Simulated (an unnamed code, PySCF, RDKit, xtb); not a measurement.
# C2SeSn: a search for the lowest isomer, part 2 of 2

Only the formula C2SeSn is given. Aim: find the structure of lowest free energy at 400 K, then its properties.

xtb, the unnamed code and PySCF; isolated molecules. The steps go on from the part before.

**12. The ranking**

Energies in kcal/mol from c097a; G adds the thermal terms to the CCSD(T)/def2-TZVPP energy. The columns left of the relaxed level are at the tight-binding geometries, except for labels with r, relaxed at the screening level.

| label | SMILES | spin | r2SCAN-D4/def2-SVP | PBE0-D3(BJ)/def2-SVP | HF/def2-TZVPP | MP2/def2-TZVPP | CCSD(T)/def2-TZVPP | G | share at equilibrium | T1 |
| --- | --- | --- | --- | --- | --- | --- | --- | --- | --- | --- |
| c097a | [Se]=C=[C]=[Sn] | singlet | 0.0 | 0.0 | 0.0 | 0.0 | 0.0 | 0.0 | 97.5 % | 0.024 |
| c268ar | [C]1[C]2[Se][Sn]12 ‡ | singlet | 15.2 | 11.4 | -1.3 | 5.7 | 4.7 | 2.9 | 2.5 % | 0.016 |
| c753a | [Se][C][C][Sn] ‡ | triplet | 31.0 | 27.9 | -1.4 | 42.0 | 29.6 | 28.6 | < 0.1 % | 0.025 |

‡ marks the bonded skeleton alone, with all bonds drawn single: no Lewis structure was assigned that passes a check against the bond lengths.

Lowest found: c097a, `[Se]=C=[C]=[Sn]`, a singlet of point group C∞v. Bond lengths: C1–C2 1.279 Å, C1–Se3 1.715 Å, C2–Sn4 1.974 Å. Angles: C1–C2–Sn4 180.0°, C2–C1–Se3 180.0°.

```xyz
4

C     0.0000    0.0000   -0.7040
C     0.0000    0.0000    0.5746
Se    0.0000    0.0000   -2.4193
Sn    0.0000    0.0000    2.5487
```

**13. Density, orbitals and dipole (PBE0/def2-TZVPD)**

input.yaml reads:

```yaml
basis:
  gaussian:
    orbitals: def2-TZVPD
crystal:
  periodic: [false, false, false]
  atoms:
    - {symbol: C, position_ang: [0.000000, 0.000000, -0.703969]}
    - {symbol: C, position_ang: [0.000000, 0.000000, 0.574601]}
    - {symbol: Se, position_ang: [0.000000, 0.000000, -2.419295]}
    - {symbol: Sn, position_ang: [0.000000, 0.000000, 2.548662]}
total_charge: 0
output:
  forces: true
  orbitals: {seedname: orbitals}
hamiltonian:
  xc: pbe0
```

Started as:

```bash
dft run input.yaml --threads 2 --pin off --max-ram 4350MiB --events-out events.jsonl --progress --plain --runs-dir runs
```

Output, cut to the lines that bear on the results:

```text
Warning: RAYON_NUM_THREADS=2 ignored (pool sized by the plan → 2); use --threads N
Functional definition: PBE0
  name "PBE0"
[...]
1289 factors; their error is unknown
[...]
mean field -73243.76105732 eV, -2691.6585724523 hartree, gradient 2.1e-5 eV, S^2 0.000000; 0 other end points of the search recorded, 0 dependent functions left out
[...]
reference -73243.76109419 eV, -2691.6585738070 hartree; 34, 34 occupied and 153, 153 virtual orbitals, 1289 factors
Total energy: -73243.76109419 eV, -2691.6585738070 hartree
Atom 0 at     0.000000     0.000000    -0.703969 Å, force    -0.000000    -0.000000     0.731141 eV/Å
Atom 1 at     0.000000     0.000000     0.574601 Å, force    -0.000000    -0.000000    -0.466329 eV/Å
Atom 2 at     0.000000     0.000000    -2.419295 Å, force     0.000000     0.000000     0.028940 eV/Å
Atom 3 at     0.000000     0.000000     2.548662 Å, force     0.000000     0.000000    -0.293752 eV/Å
Dipole moment:     0.000000    -0.000000     0.924499 e Å
```

Wall time 7.8 s (2 threads of Arm Neoverse V2, shared host); peak memory 0.5 GiB.

**14. Frequencies after a tight-binding relaxation (GFN2-xTB)**

start.xyz reads:

```xyz
4
c097a
C      0.000000     0.000000    -0.703969
C      0.000000     0.000000     0.574601
Se     0.000000     0.000000    -2.419295
Sn     0.000000     0.000000     2.548662
```

Started as:

```bash
xtb start.xyz --gfn 2 --ohess tight
```

Output, cut to the lines that bear on the results:

```text
* xtb version 6.7.1
[...]
          :  # basis functions                  28          :
[...]
          :  # electrons                        18          :
[...]
          :  Hamiltonian                  GFN2-xTB          :
[...]
          :  net charge                          0          :
          :  unpaired electrons                  0          :
[...]
   *** convergence criteria satisfied after 24 iterations ***
[...]
   *** GEOMETRY OPTIMIZATION CONVERGED AFTER 4 ITERATIONS ***
[...]
   *** convergence criteria satisfied after 3 iterations ***
[...]
         ::                     SUMMARY                     ::
         :::::::::::::::::::::::::::::::::::::::::::::::::::::
         :: total energy              -9.495049898358 Eh    ::
         :: gradient norm              0.000461118707 Eh/a0 ::
         :: HOMO-LUMO gap              1.529654568010 eV    ::
         ::.................................................::
         :: SCC energy                -9.609850918342 Eh    ::
         :: -> isotropic ES            0.006624848011 Eh    ::
         :: -> anisotropic ES          0.004340492091 Eh    ::
         :: -> anisotropic XC          0.001899409847 Eh    ::
         :: -> dispersion             -0.003542716143 Eh    ::
         :: repulsion energy           0.114801019984 Eh    ::
         :: add. restraining           0.000000000000 Eh    ::
         :: total charge              -0.000000000000 e     ::
         :::::::::::::::::::::::::::::::::::::::::::::::::::::
[...]
         9        2.0000           -0.3594968              -9.7824 (HOMO)
        10                         -0.3032829              -8.2527 (LUMO)
[...]
     #   Z          covCN         q      C6AA      α(0)
     1   6          1.970     0.072    29.256     8.735
     2   6          1.888    -0.139    35.035     9.560
     3  34          0.994    -0.176   232.547    26.724
     4  50          0.902     0.243   505.444    49.353
[...]
molecular dipole:
                 x           y           z       tot (Debye)
 q only:        0.000       0.000       1.740
   full:        0.000       0.000       2.713       6.895
molecular quadrupole (traceless):
[...]
          | TOTAL ENERGY               -9.495049898337 Eh   |
          | TOTAL ENTHALPY             -9.480073733955 Eh   |
          | TOTAL FREE ENERGY          -9.515438633621 Eh   |
          | GRADIENT NORM               0.000461199636 Eh/α |
[...]
```

**15. Electronic excitations (TD-CAM-B3LYP/def2-SVPD)**

An in-house driver calls PySCF's response routines at TD-CAM-B3LYP/def2-SVPD; it has no typed input.

Output:

```text
coarse grid: 25720 points
cycle   1  E = -2687.3479758226  dE = -1.919e+01  |g| = 3.236e+00  |ddm| = 1.563e+01
cycle   2  E = -2593.4660476133  dE =  9.388e+01  |g| = 1.066e+01  |ddm| = 2.656e+01
cycle   3  E = -2691.2709261930  dE = -9.780e+01  |g| = 9.857e-01  |ddm| = 2.157e+01
cycle   4  E = -2691.1293608218  dE =  1.416e-01  |g| = 1.231e+00  |ddm| = 3.833e+00
cycle   5  E = -2691.6921506101  dE = -5.628e-01  |g| = 1.411e-01  |ddm| = 1.648e+00
cycle   6  E = -2691.6938871004  dE = -1.736e-03  |g| = 1.348e-01  |ddm| = 8.332e-01
cycle   7  E = -2691.7013294443  dE = -7.442e-03  |g| = 2.915e-02  |ddm| = 3.080e-01
cycle   8  E = -2691.7016075044  dE = -2.781e-04  |g| = 6.861e-03  |ddm| = 1.256e-01
cycle   9  E = -2691.7016256200  dE = -1.812e-05  |g| = 3.541e-03  |ddm| = 3.471e-02
cycle  10  E = -2691.7016297912  dE = -4.171e-06  |g| = 2.099e-03  |ddm| = 1.236e-02
final grid: 49536 points
cycle  11  E = -2691.7016178100  dE =  2.957e-06  |g| = 3.751e-03  |ddm| = 1.114e-02
cycle  12  E = -2691.7016085683  dE =  9.242e-06  |g| = 6.660e-03  |ddm| = 1.784e-02
cycle  13  E = -2691.7016224995  dE = -1.393e-05  |g| = 1.734e-04  |ddm| = 1.157e-02
cycle  14  E = -2691.7016225124  dE = -1.284e-08  |g| = 7.795e-05  |ddm| = 5.571e-04
cycle  15  E = -2691.7016225144  dE = -2.025e-09  |g| = 1.768e-05  |ddm| = 1.473e-04
cycle  16  E = -2691.7016225145  dE = -9.413e-11  |g| = 1.651e-05  |ddm| = 1.901e-04
converged SCF energy = -2691.7016225145

Static polarisability (au): isotropic 125.074, principal 67.111 67.111 241.000

Singlet excitations
state   eV       nm        f      main configurations
  1   1.6690    742.9   0.00000   H->L 0.48, H-1->L+1 0.48
  2   1.9237    644.5   0.00000   H->L+1 0.46, H-1->L 0.46
  3   1.9237    644.5   0.00000   H-1->L+1 0.46, H->L 0.46
  4   3.9639    312.8   1.05680   H-1->L 0.48, H->L+1 0.48
  5   4.4371    279.4   0.05407   H-2->L 0.97
  6   4.4371    279.4   0.05407   H-2->L+1 0.97
  7   4.9670    249.6   0.00000   H-3->L+1 0.31, H-4->L 0.31, H-3->L 0.12
  8   5.1563    240.5   0.00000   H-4->L 0.44, H-3->L+1 0.44

Triplet excitations (Tamm-Dancoff, eV): 1.4147 1.5645 1.5645
```

The roots found:

| excited state | energy (eV) | strength |
| --- | --- | --- |
| 1 | 1.669 | 0.0000 |
| 2 | 1.924 | 0.0000 |
| 3 | 1.924 | 0.0000 |
| 4 | 3.964 | 1.0568 |
| 5 | 4.437 | 0.0541 |
| 6 | 4.437 | 0.0541 |
| 7 | 4.967 | 0.0000 |
| 8 | 5.156 | 0.0000 |

**16. The cation at the same geometry (PBE0/def2-TZVPD)**

input.yaml reads:

```yaml
crystal:
  periodic: [false, false, false]
  atoms:
    - {symbol: C, position_ang: [0.000000, 0.000000, -0.703969]}
    - {symbol: C, position_ang: [0.000000, 0.000000, 0.574601]}
    - {symbol: Se, position_ang: [0.000000, 0.000000, -2.419295]}
    - {symbol: Sn, position_ang: [0.000000, 0.000000, 2.548662]}
basis:
  gaussian: {orbitals: def2-TZVPD}
total_charge: 1
hamiltonian: {xc: {name: PBE0}}
magnetization: {spin_polarized: true, initial_magnetization: 1}
```

Started as:

```bash
dft run input.yaml --threads 2 --pin off --max-ram 4350MiB --events-out events.jsonl --progress --plain --runs-dir runs
```

Output:

```text
Warning: RAYON_NUM_THREADS=2 ignored (pool sized by the plan → 2); use --threads N
[... 2 set-up lines as earlier in the session ...]
  parameter a = 0.25
  parameter kappa = 0.804
  parameter beta = 0.06672455060314922
  exchange = (1 - a)*pbe_x(kappa = kappa, mu = beta*pi^2/3) + a*exact_x
  correlation = pbe_c(beta = beta)
1289 factors; their error is unknown
mean field evaluation 1: about -73196.9908 eV, gradient 8.3e1 eV
mean field evaluation 2: about -72926.0674 eV, gradient 1.7e2 eV
mean field evaluation 4: about -73168.7403 eV, gradient 7.8e1 eV
mean field evaluation 8: about -73235.4867 eV, gradient 1.9e0 eV
mean field evaluation 16: about -73235.8823 eV, gradient 7.2e-3 eV
mean field evaluation 32: about -73232.9561 eV, gradient 1.0e0 eV
mean field -73235.88232039 eV, -2691.3690342105 hartree, gradient 3.4e-5 eV, S^2 0.782470; 4 other end points of the search recorded, 0 dependent functions left out
reference -73235.88235212 eV, -2691.3690353765 hartree; 34, 33 occupied and 153, 154 virtual orbitals, 1289 factors
Total energy: -73235.88235212 eV, -2691.3690353765 hartree
```

It took 44 s on 2 threads of Arm Neoverse V2, shared host; peak memory 0.97 GiB.

Difference from the parent: 7.88 eV.

**17. The anion at the same geometry (PBE0/def2-TZVPD)**

Edit input.yaml of step 16 so:

```diff
@@ -1 +1,3 @@
+basis:
+  gaussian: {orbitals: def2-TZVPD}
 crystal:
@@ -7,6 +9,5 @@
     - {symbol: Sn, position_ang: [0.000000, 0.000000, 2.548662]}
-basis:
-  gaussian: {orbitals: def2-TZVPD}
-total_charge: 1
-hamiltonian: {xc: {name: PBE0}}
+hamiltonian: {xc: pbe0}
+total_charge: -1
+scf: {lower_state_search: "off"}
 magnetization: {spin_polarized: true, initial_magnetization: 1}
```

Started as:

```bash
dft run input.yaml --threads 2 --pin off --max-ram 4350MiB --events-out events.jsonl --progress --plain --runs-dir runs
```

Output, cut to the lines that bear on the results:

```text
Warning: RAYON_NUM_THREADS=2 ignored (pool sized by the plan → 2); use --threads N
[... 2 set-up lines as earlier in the session ...]
[...]
1289 factors; their error is unknown
[...]
mean field -73245.41646406 eV, -2691.7194075278 hartree, gradient 4.7e-6 eV, S^2 0.764329; 0 other end points of the search recorded, 0 dependent functions left out
reference -73245.41649890 eV, -2691.7194088081 hartree; 35, 34 occupied and 152, 153 virtual orbitals, 1289 factors
Total energy: -73245.41649890 eV, -2691.7194088081 hartree
Checks for a lower state left out: stability, starts, cluster_reference, orbital_swaps, neighbouring_geometries, increment
```

Wall time 7.5 s (2 threads of Arm Neoverse V2, shared host); peak memory 0.58 GiB.

Parent less the species with the added electron: 1.66 eV.

**18. The triplet at the same geometry (PBE0/def2-TZVPD)**

input.yaml reads:

```yaml
crystal:
  periodic: [false, false, false]
  atoms:
    - {symbol: C, position_ang: [0.000000, 0.000000, -0.703969]}
    - {symbol: C, position_ang: [0.000000, 0.000000, 0.574601]}
    - {symbol: Se, position_ang: [0.000000, 0.000000, -2.419295]}
    - {symbol: Sn, position_ang: [0.000000, 0.000000, 2.548662]}
basis:
  gaussian:
    orbitals: def2-TZVPD
magnetization:
  spin_polarized: true
  initial_magnetization: 2
hamiltonian:
  xc: pbe0
```

Started as:

```bash
dft run input.yaml --threads 2 --pin off --max-ram 4350MiB --events-out events.jsonl --progress --plain --runs-dir runs
```

Output, cut to the lines that bear on the results:

```text
Warning: RAYON_NUM_THREADS=2 ignored (pool sized by the plan → 2); use --threads N
[... 7 set-up lines as earlier in the session ...]
1289 factors; their error is unknown
mean field evaluation 1: about -73226.7050 eV, gradient 5.3e1 eV
mean field evaluation 2: about -73115.4294 eV, gradient 1.2e2 eV
mean field evaluation 4: about -73239.1463 eV, gradient 2.3e1 eV
mean field evaluation 8: about -73241.8403 eV, gradient 2.3e-1 eV
mean field evaluation 16: about -73242.2128 eV, gradient 3.1e-3 eV
mean field evaluation 32: about -73242.3491 eV, gradient 7.0e-2 eV
mean field evaluation 64: about -73242.3480 eV, gradient 2.2e-1 eV
mean field -73242.34915666 eV, -2691.6066860600 hartree, gradient 1.4e-5 eV, S^2 2.013519; 5 other end points of the search recorded, 0 dependent functions left out
reference -73242.34919245 eV, -2691.6066873750 hartree; 35, 33 occupied and 152, 154 virtual orbitals, 1289 factors
Total energy: -73242.34919245 eV, -2691.6066873750 hartree
```

It took 73 s on 2 threads of Arm Neoverse V2, shared host; peak memory 0.97 GiB.

It lies 1.41 eV above the singlet.

**19. Stability of the closed-shell solution (PBE0/def2-SVP)**

run.py reads:

```python
# [Se]=C=[C]=[Sn]
from pyscf import gto, dft

molecule = gto.M(
    atom='''
C      0.000000     0.000000    -0.703969
C      0.000000     0.000000     0.574601
Se     0.000000     0.000000    -2.419295
Sn     0.000000     0.000000     2.548662
''',
    max_memory=3100,
    basis='def2-svp',
    ecp={'Sn': 'def2-svp'},
    verbose=3,
)

mf = dft.RKS(molecule)
mf.xc = 'pbe0'
mf = mf.density_fit(auxbasis='def2-universal-jkfit')
mf.grids.level = 3
mf.max_cycle = 100
mf.kernel()
if not mf.converged:
    mf = mf.newton().run(mf.mo_coeff, mf.mo_occ)

e_tot = mf.e_tot
print('Final energy', e_tot)
mo_i, mo_e, stable_i, stable_e = mf.stability(internal=True, external=True, return_status=True)
print('stable: internal', stable_i, 'external', stable_e)
```

Started as:

```bash
OMP_NUM_THREADS=2 python run.py
```

Output:

```text
converged SCF energy = -2691.27406733693
Final energy -2691.2740673369267
<class 'pyscf.df.df_jk.DFRKS'> wavefunction is stable in the internal stability analysis
<class 'pyscf.df.df_jk.DFRKS'> wavefunction is stable in the real -> complex stability analysis
<class 'pyscf.df.df_jk.DFRKS'> wavefunction is stable in the RHF/RKS -> UHF/UKS stability analysis
stable: internal True external True
```

**20. Outcome**

This closing draws on all 2 parts.

```
                                                       quantity                                                                              value
                                         lowest structure found                                                      [Se]=C=[C]=[Sn], singlet, C∞v
                                                  next finalist                            [C]1[C]2[Se][Sn]12 ‡, singlet, 2.9 kcal/mol higher in G
                      share at equilibrium, among the finalists                                                                             97.5 %
                                                         funnel  14 starts, 7 minima at GFN2-xTB, 7 screening runs, 1 rescued, 3 relaxed, 3 ranked
harmonic wavenumbers, lowest and highest (PBE0-D3(BJ)/def2-SVP)                                                                   89 and 1927 cm⁻¹
                            rotational constants, same geometry                                                                       0.01418 cm⁻¹
                                dipole moment (PBE0/def2-TZVPD)                                                                             4.44 D
                                  HOMO energy (PBE0/def2-TZVPD)                                                                           -6.26 eV
                                  LUMO energy (PBE0/def2-TZVPD)                                                                           -3.16 eV
                                HOMO–LUMO gap (PBE0/def2-TZVPD)                                                                            3.10 eV
                     lowest excitation (TD-CAM-B3LYP/def2-SVPD)                                                                1.67 eV (f = 0.000)
            lowest triplet excitation, same level, Tamm-Dancoff                                                                            1.41 eV
                                     vertical ionisation energy                                                                            7.88 eV
                                     vertical electron affinity                                                                            1.66 eV
                                  vertical triplet less singlet                                                                           +1.41 eV
```

What this shows: The lowest structure found is `[Se]=C=[C]=[Sn]`. The margin, 2.9 kcal/mol, is modest. r2SCAN-D4/def2-SVP, PBE0-D3(BJ)/def2-SVP and MP2/def2-TZVPP already put its bonding pattern lowest among the structures in one piece; HF/def2-TZVPP favours the triplet [Se][C][C][Sn] ‡. A large T1 diagnostic among the finalists warns that one reference determinant may not suffice. It concerns: the winner. Spin-orbit coupling, which matters for elements this heavy, is left out. The search is not exhaustive (a finite list of starts, one conformer a finalist), so a lower isomer can't be ruled out. The lowest isomer need not be the one that is made and kept in a bottle, which depends on barriers.

‡ marks the bonded skeleton alone, with all bonds drawn single: no Lewis structure was assigned that passes a check against the bond lengths.
